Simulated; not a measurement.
# P2CO3: what a guessed cell relaxes into, part 2 of 3

The task: take a trial cell of P2CO3 to zero force and stress.

DFT PBE+D3(BJ), scalar-relativistic, plane waves, PAW.

## Step 4: Rough relaxation on the coarse mesh

The input, input.yaml:

```yaml
crystal:
  lattice:
    - [3.76027497, 0.0, 0.0]
    - [-1.88013749, 3.25649365, 0.0]
    - [0.0, 0.0, 6.97803011]
  atoms:
    - { symbol: P, position: [0.0, 0.0, 0.26319025] }
    - { symbol: P, position: [0.0, 0.0, 0.73680975] }
    - { symbol: C, position: [0.0, 0.0, 0.0] }
    - { symbol: O, position: [0.5, 0.0, 0.5] }
    - { symbol: O, position: [0.0, 0.5, 0.5] }
    - { symbol: O, position: [0.5, 0.5, 0.5] }
basis:
  ecutwfc: 420
kpoints:
  mp_grid: { grid: [6, 6, 4] }
hamiltonian:
  xc: pbe
  dispersion: d3bj
scf:
  occupations: { method: gaussian, width: 0.1 }
  lower_state_search: "off"
output:
  forces: true
  stress: true
  eigenvalues: true
relax:
  adjacent_minimum: "off"
  f_tol: 0.04
  max_steps: 70
  cell: { stress_tol: 0.4 }
```

On the command line:

```bash
> dft run input.yaml --threads 1 --pin off --max-ram 2560MiB --backend cpu --events-out ev --progress --plain --runs-dir out
```

Standard output:

```text
Warning: RAYON_NUM_THREADS=1 ignored (pool sized by the plan → 1); use --threads N
Engine: dft, aarch64-unknown-linux-gnu
Pseudopotentials: kind: paw
Pseudopotential: P, paw, valence charge 5, recommended cutoff 420 eV (normal), P.paw
Pseudopotential: C, paw, valence charge 4, recommended cutoff 420 eV (normal), C.paw
Pseudopotential: O, paw, valence charge 6, recommended cutoff 420 eV (normal), O.paw
Functional definition: PBE
  parameter kappa = 0.804
  parameter beta = 0.06672455060314922
  exchange = pbe_x(kappa = kappa, mu = beta*pi^2/3)
  correlation = pbe_c(beta = beta)
Crystal: 6 atoms, lattice volume = 85.448 Å³
Basis set: ecut = 420 eV, 1655 PW (Γ), exchange–correlation on 54×54×96 points (8 copies of the dense FFT grid, shifted against one another)
Bands: 22, of which v1, the nominal top of the filled ones, is band 16 counted from 1 (15 counted from 0)
Symmetry: 24 space group operations
Space group: P6/mmm (ITA 191), of the structure as read, at distance tolerance 4.4e-5 Å
k-points: 21 of 144
Non-local potential: P, projectors of the file, l = 0: 2, l = 1: 2, l = 2: 2
Non-local potential: C, projectors of the file, l = 0: 2, l = 1: 2, l = 2: 1
Non-local potential: O, projectors of the file, l = 0: 2, l = 1: 2, l = 2: 1
PAW form: soft (Blöchl's): semilocal exchange-correlation on the pseudo side does not see the compensation charge
PAW one-centre angular grid: P, 110 points (default); XC on 64 Gauss nodes
PAW one-centre angular grid: C, 110 points (default); XC on 64 Gauss nodes
PAW one-centre angular grid: O, 110 points (default); XC on 64 Gauss nodes
Initial density: superposition of atomic densities (neutral atoms: chi_scale 0, normalization atom), corrected by the library's trained network
Initial wavefunctions: pseudopotential atomic-orbital guess
Functional: x = pbe(κ = 0.804, μ = 0.2195149727645171), c = pbe(β = 0.06672455060314922)
SCF iter   1: F=—  HF=-3448.404293 eV  |F-HF|=—  |Δ(HF+E_count)|=         —  Δρ=1.26e-2  dr2=2.35e-1  ethr=1.77e-3  ⟨swp⟩=6.3  Hψ=2463  notcnv=0
preconditioner: auto → LDOS  [metal: Δε(μ)=0.067 eV  Ē_g=9.389 eV  σ=0.100 eV  W_gap=0.36  n_scr=22 (ndim 8)  ℏωp=22.7 eV  f_vac=0.017  D(μ)=2.68/eV (n_scr^D=22)  β→1.0]
SCF iter   2: F=—  HF=-3448.372947 eV  |F-HF|=—  |Δ(HF+E_count)|=   3.13e-2  Δρ=4.95e-3  dr2=1.86e-2  ethr=7.35e-4  ⟨swp⟩=2.4  Hψ=829  notcnv=0  defer=24
SCF iter   3: F=—  HF=-3448.370009 eV  |F-HF|=—  |Δ(HF+E_count)|=   2.94e-3  Δρ=9.97e-4  dr2=1.28e-3  ethr=5.82e-5  ⟨swp⟩=2.0  Hψ=710  notcnv=0  defer=24
SCF iter   4: F=—  HF=-3448.369883 eV  |F-HF|=—  |Δ(HF+E_count)|=   1.26e-4  Δρ=1.48e-4  dr2=1.69e-5  ethr=4.00e-6  ⟨swp⟩=2.3  Hψ=713  notcnv=0  defer=24
SCF iter   5: F=—  HF=-3448.369794 eV  |F-HF|=—  |Δ(HF+E_count)|=   8.89e-5  Δρ=3.63e-5  dr2=1.38e-6  ethr=5.28e-8  ⟨swp⟩=2.0  Hψ=708  notcnv=0  defer=24
SCF iter   6: F=—  HF=-3448.369795 eV  |F-HF|=—  |Δ(HF+E_count)|=   8.69e-7  Δρ=9.96e-6  dr2=1.77e-7  ethr=4.31e-9  ⟨swp⟩=2.0  Hψ=701  notcnv=0  defer=24
SCF iter   7: F=-3448.369795 eV  HF=-3448.369795 eV  |F-HF|=6.36e-10  |Δ(HF+E_count)|=   1.39e-8  Δρ=1.65e-6  dr2=2.02e-9  ethr=3.13e-10  ⟨swp⟩=9.7  Hψ=2269  notcnv=0
SCF 1 converged in 7 iterations: F = -3448.369795 eV  dr2 = 2.02e-9
relax step   1: F+E_penalty+E_count = -3448.36979495 eV  Δ(F+E_penalty+E_count) = +0.000e0 eV  max|allowed force component| = 5.219e0 eV/Å  Δτ_max = 0.0000 Å  P = +1.765 GPa  Ω = 85.448 Å³  (7 SCF iters, dr2 threshold 1.00e-7 eV, accepted)
Crystal: 6 atoms, lattice volume = 91.301 Å³
Basis set: ecut = 420 eV, 1823 PW (Γ), exchange–correlation on 54×54×96 points (8 copies of the dense FFT grid, shifted against one another)
Initial density: handed on by an earlier stage of this run
Initial wavefunctions: those handed on with the density
iter 1 solved again at ethr=1.32e-3 eV; its pass at ethr=3.10e-3 eV (dr2=4.23e-1 eV) is discarded
SCF iter   1: F=—  HF=-3449.685934 eV  |F-HF|=—  |Δ(HF+E_count)|=         —  Δρ=1.54e-2  dr2=4.28e-1  ethr=1.32e-3  ⟨swp⟩=1.1  Hψ=2967  notcnv=0
preconditioner: auto → LDOS  [metal: Δε(μ)=0.033 eV  Ē_g=9.187 eV  σ=0.100 eV  W_gap=0.18  n_scr=22 (ndim 8)  ℏωp=22.0 eV  f_vac=0.028  D(μ)=4.19/eV (n_scr^D=36)  β→1.0]
SCF iter   2: F=—  HF=-3449.599481 eV  |F-HF|=—  |Δ(HF+E_count)|=   8.65e-2  Δρ=7.58e-3  dr2=4.57e-2  ethr=1.32e-3  ⟨swp⟩=2.4  Hψ=877  notcnv=0
SCF iter   3: F=—  HF=-3449.592879 eV  |F-HF|=—  |Δ(HF+E_count)|=   6.60e-3  Δρ=1.91e-3  dr2=3.90e-3  ethr=1.43e-4  ⟨swp⟩=2.0  Hψ=931  notcnv=0  defer=15
SCF iter   4: F=—  HF=-3449.592388 eV  |F-HF|=—  |Δ(HF+E_count)|=   4.91e-4  Δρ=4.16e-4  dr2=4.26e-4  ethr=1.22e-5  ⟨swp⟩=2.0  Hψ=737  notcnv=0  defer=15
SCF iter   5: F=—  HF=-3449.592267 eV  |F-HF|=—  |Δ(HF+E_count)|=   1.21e-4  Δρ=1.00e-4  dr2=5.64e-6  ethr=1.33e-6  ⟨swp⟩=2.2  Hψ=671  notcnv=0  defer=15
SCF iter   6: F=-3449.592275 eV  HF=-3449.592274 eV  |F-HF|=6.62e-7  |Δ(HF+E_count)|=   6.97e-6  Δρ=2.55e-5  dr2=3.56e-7  ethr=1.87e-9  ⟨swp⟩=9.1  Hψ=2460  notcnv=0
SCF 2 converged in 6 iterations: F = -3449.592275 eV  dr2 = 3.56e-7
relax step   2: F+E_penalty+E_count = -3449.59227496 eV  Δ(F+E_penalty+E_count) = -1.222e0 eV  max|allowed force component| = 2.518e0 eV/Å  Δτ_max = 0.0916 Å  P = -4.144 GPa  Ω = 91.301 Å³  energy of the carried Pulay correction = -1.640e-2 eV  (6 SCF iters, dr2 threshold 6.00e-7 eV, accepted)
Crystal: 6 atoms, lattice volume = 88.745 Å³
Basis set: ecut = 420 eV, 1761 PW (Γ), exchange–correlation on 54×54×96 points (8 copies of the dense FFT grid, shifted against one another)
iter 1 solved again at ethr=3.05e-3 eV; its pass at ethr=3.10e-3 eV (dr2=9.76e-1 eV) is discarded
SCF iter   1: F=—  HF=-3449.997187 eV  |F-HF|=—  |Δ(HF+E_count)|=         —  Δρ=2.86e-2  dr2=9.82e-1  ethr=3.05e-3  ⟨swp⟩=1.0  Hψ=3052  notcnv=0
preconditioner: auto → LDOS  [metal: Δε(μ)=0.084 eV  Ē_g=9.470 eV  σ=0.100 eV  W_gap=0.42  n_scr=22 (ndim 8)  ℏωp=22.3 eV  f_vac=0.039  D(μ)=2.74/eV (n_scr^D=22)  β→1.0]
SCF iter   2: F=—  HF=-3449.951781 eV  |F-HF|=—  |Δ(HF+E_count)|=   4.54e-2  Δρ=2.52e-2  dr2=9.02e-1  ethr=3.05e-3  ⟨swp⟩=3.2  Hψ=961  notcnv=0
SCF iter   3: F=—  HF=-3449.764901 eV  |F-HF|=—  |Δ(HF+E_count)|=   1.87e-1  Δρ=2.22e-3  dr2=1.01e-2  ethr=2.82e-3  ⟨swp⟩=2.3  Hψ=852  notcnv=0  defer=24
SCF iter   4: F=—  HF=-3449.764044 eV  |F-HF|=—  |Δ(HF+E_count)|=   8.57e-4  Δρ=5.24e-4  dr2=2.94e-4  ethr=3.16e-5  ⟨swp⟩=2.0  Hψ=666  notcnv=0  defer=24
SCF iter   5: F=—  HF=-3449.764001 eV  |F-HF|=—  |Δ(HF+E_count)|=   4.34e-5  Δρ=8.56e-5  dr2=5.70e-6  ethr=9.20e-7  ⟨swp⟩=2.0  Hψ=697  notcnv=0  defer=24
SCF iter   6: F=-3449.764005 eV  HF=-3449.764005 eV  |F-HF|=2.78e-7  |Δ(HF+E_count)|=   3.89e-6  Δρ=1.89e-5  dr2=2.16e-7  ethr=1.87e-9  ⟨swp⟩=10.8  Hψ=2627  notcnv=0
SCF 3 converged in 6 iterations: F = -3449.764005 eV  dr2 = 2.16e-7
relax step   3: F+E_penalty+E_count = -3449.76400498 eV  Δ(F+E_penalty+E_count) = -1.717e-1 eV  max|allowed force component| = 2.664e0 eV/Å  Δτ_max = 0.0597 Å  P = +5.694 GPa  Ω = 88.745 Å³  energy of the carried Pulay correction = -9.374e-3 eV  (6 SCF iters, dr2 threshold 6.00e-7 eV, accepted)
[... from here on, the SCF cycles and remarks between the steps are left out ...]
relax step   4: F+E_penalty+E_count = -3449.91566872 eV  Δ(F+E_penalty+E_count) = -1.517e-1 eV  max|allowed force component| = 6.394e-2 eV/Å  Δτ_max = 0.0510 Å  P = +0.079 GPa  Ω = 90.507 Å³  energy of the carried Pulay correction = -1.424e-2 eV  (6 SCF iters, dr2 threshold 6.00e-7 eV, accepted)
relax step   5: F+E_penalty+E_count = -3449.92303739 eV  Δ(F+E_penalty+E_count) = -7.369e-3 eV  max|allowed force component| = 1.068e-1 eV/Å  Δτ_max = 0.0024 Å  P = -0.280 GPa  Ω = 90.883 Å³  energy of the carried Pulay correction = -1.527e-2 eV  (5 SCF iters, dr2 threshold 6.00e-7 eV, accepted)
relax step   6: F+E_penalty+E_count = -3450.03456566 eV  Δ(F+E_penalty+E_count) = -1.115e-1 eV  max|allowed force component| = 2.737e-1 eV/Å  Δτ_max = 0.0908 Å  P = -4.214 GPa  Ω = 94.158 Å³  energy of the carried Pulay correction = -2.402e-2 eV  (7 SCF iters, dr2 threshold 6.00e-7 eV, accepted)
relax step   7: F+E_penalty+E_count = -3450.10062163 eV  Δ(F+E_penalty+E_count) = -6.606e-2 eV  max|allowed force component| = 4.329e-1 eV/Å  Δτ_max = 0.0312 Å  P = -3.973 GPa  Ω = 92.545 Å³  energy of the carried Pulay correction = -1.975e-2 eV  (6 SCF iters, dr2 threshold 6.00e-7 eV, accepted)
relax step   8: F+E_penalty+E_count = -3450.23693680 eV  Δ(F+E_penalty+E_count) = -1.363e-1 eV  max|allowed force component| = 6.113e-1 eV/Å  Δτ_max = 0.0908 Å  P = +2.173 GPa  Ω = 85.165 Å³  energy of the carried Pulay correction = +8.218e-4 eV  (8 SCF iters, dr2 threshold 6.00e-7 eV, accepted)
relax step   9: F+E_penalty+E_count = -3450.37025331 eV  Δ(F+E_penalty+E_count) = -1.333e-1 eV  max|allowed force component| = 8.413e-1 eV/Å  Δτ_max = 0.1077 Å  P = -1.436 GPa  Ω = 83.213 Å³  energy of the carried Pulay correction = +6.564e-3 eV  (7 SCF iters, dr2 threshold 6.00e-7 eV, accepted)
relax step  10: F+E_penalty+E_count = -3449.94070879 eV  Δ(F+E_penalty+E_count) = +4.295e-1 eV  max|allowed force component| = 4.730e0 eV/Å  Δτ_max = 0.1291 Å  P = +1.587 GPa  Ω = 78.626 Å³  energy of the carried Pulay correction = +2.060e-2 eV  (6 SCF iters, dr2 threshold 6.00e-7 eV, rejected (line search))
relax step  11: F+E_penalty+E_count = -3450.33415693 eV  Δ(F+E_penalty+E_count) = +3.610e-2 eV  max|allowed force component| = 1.126e0 eV/Å  Δτ_max = 0.0361 Å  P = -0.774 GPa  Ω = 80.516 Å³  energy of the carried Pulay correction = +1.472e-2 eV  (9 SCF iters, rejected (line search))
relax step  12: F+E_penalty+E_count = -3450.40006464 eV  Δ(F+E_penalty+E_count) = -2.981e-2 eV  max|allowed force component| = 2.997e-1 eV/Å  Δτ_max = 0.0298 Å  P = -1.683 GPa  Ω = 81.991 Å³  energy of the carried Pulay correction = +1.023e-2 eV  (8 SCF iters, accepted)
relax step  13: F+E_penalty+E_count = -3450.40997885 eV  Δ(F+E_penalty+E_count) = -9.914e-3 eV  max|allowed force component| = 1.276e-1 eV/Å  Δτ_max = 0.0009 Å  P = +1.089 GPa  Ω = 80.073 Å³  energy of the carried Pulay correction = +1.609e-2 eV  (6 SCF iters, dr2 threshold 6.00e-7 eV, accepted)
relax step  14: F+E_penalty+E_count = -3450.40995399 eV  Δ(F+E_penalty+E_count) = +2.486e-5 eV  max|allowed force component| = 1.482e-2 eV/Å  Δτ_max = 0.0012 Å  P = -0.098 GPa  Ω = 80.883 Å³  energy of the carried Pulay correction = +1.360e-2 eV  (5 SCF iters, dr2 threshold 6.00e-7 eV, accepted)
relax step  15: F+E_penalty+E_count = -3450.49714119 eV  Δ(F+E_penalty+E_count) = -8.719e-2 eV  max|allowed force component| = 2.484e-2 eV/Å  Δτ_max = 0.0000 Å  P = +1.175 GPa  Ω = 80.883 Å³  stress off target by 2.05e0 GPa  SCF on the basis re-selected at this cell (its energy is not comparable with the rows above)  (7 SCF iters)
relax step  16: F+E_penalty+E_count = -3450.50208787 eV  Δ(F+E_penalty+E_count) = -4.947e-3 eV  max|allowed force component| = 1.292e-2 eV/Å  Δτ_max = 0.0002 Å  P = +0.133 GPa  Ω = 82.008 Å³  energy of the carried Pulay correction = -3.314e-3 eV  (5 SCF iters, dr2 threshold 6.00e-7 eV, accepted)
iter 1 solved again at ethr=1.62e-6 eV; its pass at ethr=3.10e-3 eV (dr2=5.19e-4 eV) is discarded
SCF iter   1: F=—  HF=-3450.505696 eV  |F-HF|=—  |Δ(HF+E_count)|=         —  Δρ=1.30e-4  dr2=1.78e-6  ethr=1.62e-6  ⟨swp⟩=4.0  Hψ=4056  notcnv=0
eigensolver tolerance schedule: the retry pair's looser diagonalisation over-reported the residual by 290.89 of it (diagonalisation noise at 0.18 of the residual, at the tolerance the schedule requests for it); recorded, not acted on — ethr = c·dr2/N_el stays at c = 1.0e-1
preconditioner: auto → LDOS  [metal: Δε(μ)=0.049 eV  Ē_g=10.124 eV  σ=0.100 eV  W_gap=0.27  n_scr=22 (ndim 8)  ℏωp=23.2 eV  f_vac=0.129  D(μ)=3.73/eV (n_scr^D=22)  β→1.0]
SCF iter   2: F=—  HF=-3450.505859 eV  |F-HF|=—  |Δ(HF+E_count)|=   1.63e-4  Δρ=2.71e-5  dr2=2.59e-7  ethr=5.55e-9  ⟨swp⟩=3.0  Hψ=974  notcnv=0
SCF iter   3: F=—  HF=-3450.505859 eV  |F-HF|=—  |Δ(HF+E_count)|=   7.15e-8  Δρ=4.87e-6  dr2=1.12e-8  ethr=8.10e-10  ⟨swp⟩=2.1  Hψ=810  notcnv=0
SCF iter   4: F=-3450.505859 eV  HF=-3450.505859 eV  |F-HF|=1.80e-10  |Δ(HF+E_count)|=   2.31e-8  Δρ=8.75e-7  dr2=7.23e-10  ethr=1.20e-11  ⟨swp⟩=8.5  Hψ=2358  notcnv=0
SCF 17 converged in 4 iterations: F = -3450.505859 eV  dr2 = 7.23e-10
relax step  17: F+E_penalty+E_count = -3450.50585876 eV  Δ(F+E_penalty+E_count) = -3.771e-3 eV  max|allowed force component| = 1.341e-2 eV/Å  Δτ_max = 0.0000 Å  P = +0.213 GPa  Ω = 82.008 Å³  stress off target by 2.55e-1 GPa  SCF on the basis re-selected at this cell (its energy is not comparable with the rows above)  (4 SCF iters)
basis re-selected at this cell: Δ(F+E_penalty+E_count) = -3.771e-3 eV, ΔP = +0.080 GPa vs the last step (what re-selecting the basis moved, of the pressure what is left beyond the Pulay correction that the steps carried, after the strain that the cell walked since its last selection, with what the two solves' SCF thresholds leave and, on support functions, any second-order correction that the steps lacked; it is no measure of the basis error at this ecutwfc). This SCF's stress stands 2.55e-1 GPa from its target on what of the cell is left free (relax.cell.stress_tol is 4.00e-1 GPa) and its largest allowed force component is 1.34e-2 eV/Å (relax.f_tol is 4.00e-2 eV/Å): within both
SCF converged after 4 iterations
Free energy (F): -3450.505859 eV
Harris-Foulkes:  -3450.505859 eV  (|F-HF|=1.80e-10)
Internal energy: -3450.487212 eV  (E = F + TS)
E sigma→0 (E₀):  -3450.496535 eV
Entropy (-TS):   -0.018647 eV (-3.108 meV/atom)
Fermi energy:    4.669887 eV
--- Per-component energies (eV) ---
  E_band       = -93.235386
  E_kinetic    = 739.409364
  E_local      = -1921.340180  (includes V_loc(G=0)·N_el)
  E_nonlocal   = 238.883987
  E_hartree    = 713.682799
  E_xc         = -386.251117
  E_vxc        = -455.401553  (∫ρ·V_xc dr)
  E_paw        = -1706.268059  (= ΣΔE_a)
  E_vpaw       = -122.159222  (= ΣTr[D̂ρ^β])
  E_aug_tail   = 0.006674  (compensation charges beyond the density's cutoff)
  E_ewald      = -1127.665609
  E_disp       = -0.945071  (pairwise vdW)
  E_smearing   = -0.018647  (= −TS)
  E_closure    = 0.000000  (closes the sum)
  Σ components = -3450.505859   (vs F -3450.505859, Δ=0.00e0)
--- Forces (eV/Å), atoms counted from 1 ---
  atom   1  P      0.00000000     0.00000000    -0.01340622
  atom   2  P     -0.00000000    -0.00000000     0.01340622
  atom   3  C      0.00000000     0.00000000     0.00000000
  atom   4  O      0.00000000     0.00000000     0.00000000
  atom   5  O      0.00000000     0.00000000     0.00000000
  atom   6  O      0.00000000    -0.00000000     0.00000000
  max |Σ_I F_I| component: 2.95e-29 eV/Å
--- Stress (GPa, compression-positive) ---
        0.255496       0.000000      -0.000000
        0.000000       0.255496       0.000000
       -0.000000       0.000000       0.128137
  P = ⅓ Tr σ = 0.2130 GPa (2.130 kbar)
--- Band table (eV; the first three rows and the last of 21) ---
  k-point 0: bands = ["-16.0339", "-11.7805", "-11.7805", "-9.2137", "-6.5878", "-3.8289", "-2.7411", "-2.7411", "-2.2633", "-0.1301", "2.7304", "2.7304", "2.9931", "2.9931", "4.7736", "5.3713", "5.3713", "5.9555", "5.9555", "6.6706", "8.3375", "10.5766"]
  k-point 1: bands = ["-16.0258", "-11.7803", "-11.7803", "-9.2432", "-6.8395", "-3.0862", "-2.6974", "-2.6974", "-2.2626", "-0.4995", "2.4630", "2.4630", "2.7201", "2.7201", "4.7738", "5.5832", "5.7410", "5.7410", "6.5858", "6.5858", "9.2451", "10.1871"]
  k-point 2: bands = ["-16.0177", "-11.7801", "-11.7801", "-9.2744", "-7.0292", "-2.6515", "-2.6515", "-2.2618", "-1.8796", "-1.3936", "2.0850", "2.0850", "2.7095", "2.7095", "4.7732", "4.8607", "5.7832", "5.7832", "7.7270", "7.7270", "9.4481", "9.4481"]
  k-point 20: bands = ["-14.1019", "-14.1019", "-12.5603", "-9.0556", "-7.8939", "-2.9320", "-0.3572", "-0.3572", "-0.0367", "-0.0367", "0.8631", "2.3568", "2.3568", "3.2163", "3.2163", "3.7836", "4.2910", "4.9234", "5.7781", "5.7781", "10.7197", "10.7197"]
--- Relaxed structure (15 steps of the walk, 13 accepted, 2 SCFs on fresh bases) ---
  F+E_penalty+E_count = -3450.50585876 eV   max|allowed force component| = 1.341e-2 eV/Å   (the final SCF, on the basis selected at the relaxed cell)
  cell:  # Å, volume = 82.0076 Å³
    - [4.189731851983053, 3.2164440225197355e-9, 0.0]
    - [-2.0948659287770486, 3.628414217253925, 0.0]
    - [0.0, 0.0, 5.394497360582249]
  atoms:
    - { symbol: P, position: [1.6942048827535712e-34, 2.0617282161140204e-34, 0.2990355132291651] }
    - { symbol: P, position: [2.354887716391497e-34, 4.119349690885584e-34, 0.7009644867708349] }
    - { symbol: C, position: [-5.898939456607698e-35, -1.3327307319152678e-34, 2.4859787771491964e-19] }
    - { symbol: O, position: [0.5, 1.0339757656912846e-25, 0.5] }
    - { symbol: O, position: [-5.551115123125783e-17, 0.5000000000000001, 0.5] }
    - { symbol: O, position: [0.5, 0.5000000000000001, 0.5] }
```

Wall time 96 s (1 thread of Arm Neoverse N1, shared host); peak memory 0.35 GiB.

Relaxation path:

```csv
step,energy from step 1 (eV/cell),largest force component (eV/Å),pressure (GPa),volume (Å³)
1,0.0000,5.2194,1.77,85.45
2,-1.2225,2.5180,-4.14,91.30
3,-1.3942,2.6635,5.69,88.74
4,-1.5459,0.0639,0.08,90.51
5,-1.5532,0.1068,-0.28,90.88
6,-1.6648,0.2737,-4.21,94.16
7,-1.7308,0.4329,-3.97,92.55
8,-1.8671,0.6113,2.17,85.17
9,-2.0005,0.8413,-1.44,83.21
10,-1.5709,4.7303,1.59,78.63
11,-1.9644,1.1259,-0.77,80.52
12,-2.0303,0.2997,-1.68,81.99
13,-2.0402,0.1276,1.09,80.07
14,-2.0402,0.0148,-0.10,80.88
15,-2.1273,0.0248,1.18,80.88
16,-2.1323,0.0129,0.13,82.01
17,-2.1361,0.0134,0.21,82.01
```

Step 1 is the start. Steps 15, 17 each repeat the geometry before them on a plane-wave basis chosen anew, so the energy can jump there without any move. Steps 10, 11 were tried and not accepted.

|  | before | after | change |
| --- | --- | --- | --- |
| a (Å) | 3.760 | 4.190 | +11.4 % |
| b (Å) | 3.760 | 4.190 | +11.4 % |
| c (Å) | 6.978 | 5.394 | -22.7 % |
| volume (Å³/atom) | 14.24 | 13.67 | -4.0 % |
| shortest distance (Å) | 1.837 | 1.613 | -12.2 % |
| space group (0.01 Å) | P6/mmm | P6/mmm | same |

The run keeps the 24 symmetry operations of the start, so it could not have lowered the symmetry.

## Step 5: Spin check on a coarse mesh

The input, input.yaml:

```yaml
crystal:
  lattice:
    - [4.189731852, 0.0, 0.0]
    - [-2.094865926, 3.6284142189, 0.0]
    - [0.0, 0.0, 5.3944973606]
  atoms:
    - { symbol: P, position: [0.0, 0.0, 0.2990355132] }
    - { symbol: P, position: [0.0, 0.0, 0.7009644868] }
    - { symbol: C, position: [0.0, 0.0, 0.0], spin: 1.0 }
    - { symbol: O, position: [0.5, 0.0, 0.5], spin: 1.0 }
    - { symbol: O, position: [0.0, 0.5, 0.5], spin: 1.0 }
    - { symbol: O, position: [0.5, 0.5, 0.5], spin: 1.0 }
basis:
  ecutwfc: 420
kpoints:
  mp_grid: { grid: [6, 6, 4] }
hamiltonian:
  xc: pbe
  dispersion: d3bj
scf:
  occupations: { method: gaussian, width: 0.1 }
  lower_state_search: "off"
output:
  forces: true
  stress: true
  eigenvalues: true
  populations: true
magnetization:
  spin_polarized: true
```

On the command line:

```bash
> dft run input.yaml --threads 1 --pin off --max-ram 2560MiB --backend cpu --events-out ev --progress --plain --runs-dir out
```

Standard output, shortened:

```text
[...]
SCF converged after 23 iterations
Magnetization: 0.0000 μB (16.0000 up, 16.0000 down)
Absolute magnetization: 0.0000 μB (∫|ρ↑−ρ↓|, with the PAW one-centre terms)
Spin contamination: 0.0000 ħ² per cell (⟨S²⟩ above its minimum at these occupations)
[...]
        0.000000       0.000000       0.128218
  P = ⅓ Tr σ = 0.2131 GPa (2.131 kbar)
--- Band table (eV; the first three rows and the last of 42) ---
[... band rows left out ...]
[...]
--- Löwdin populations: 6 sites ---
  site symbol       q [e]    m [muB]
     0      P      3.8289     0.0000
     1      P      3.8289     0.0000
     2      C      4.8004    -0.0000
     3      O      6.3839     0.0000
     4      O      6.3839     0.0000
     5      O      6.3839     0.0000
  spilling = 0.012194 (of n_electrons = 32.000000)
```

Wall time 25 s (1 thread of Arm Neoverse N1, shared host); peak memory 0.36 GiB.

By site:

| atom | Löwdin electrons |
| --- | --- |
| P1 | 3.83 |
| P2 | 3.83 |
| C3 | 4.80 |
| O4 | 6.38 |
| O5 | 6.38 |
| O6 | 6.38 |

The Löwdin counts miss 0.39 of the 32 electrons, which the atomic orbitals do not span, so they are no charges.

The same cell is solved with trial moments on C and O. The largest site moment that stays is 0.00 μB and the cell's total 0.00 μB. The workflow keeps spin only above 0.25 μB on a site, so the next run goes without spin.

(Part 2 of 3 ends here.)
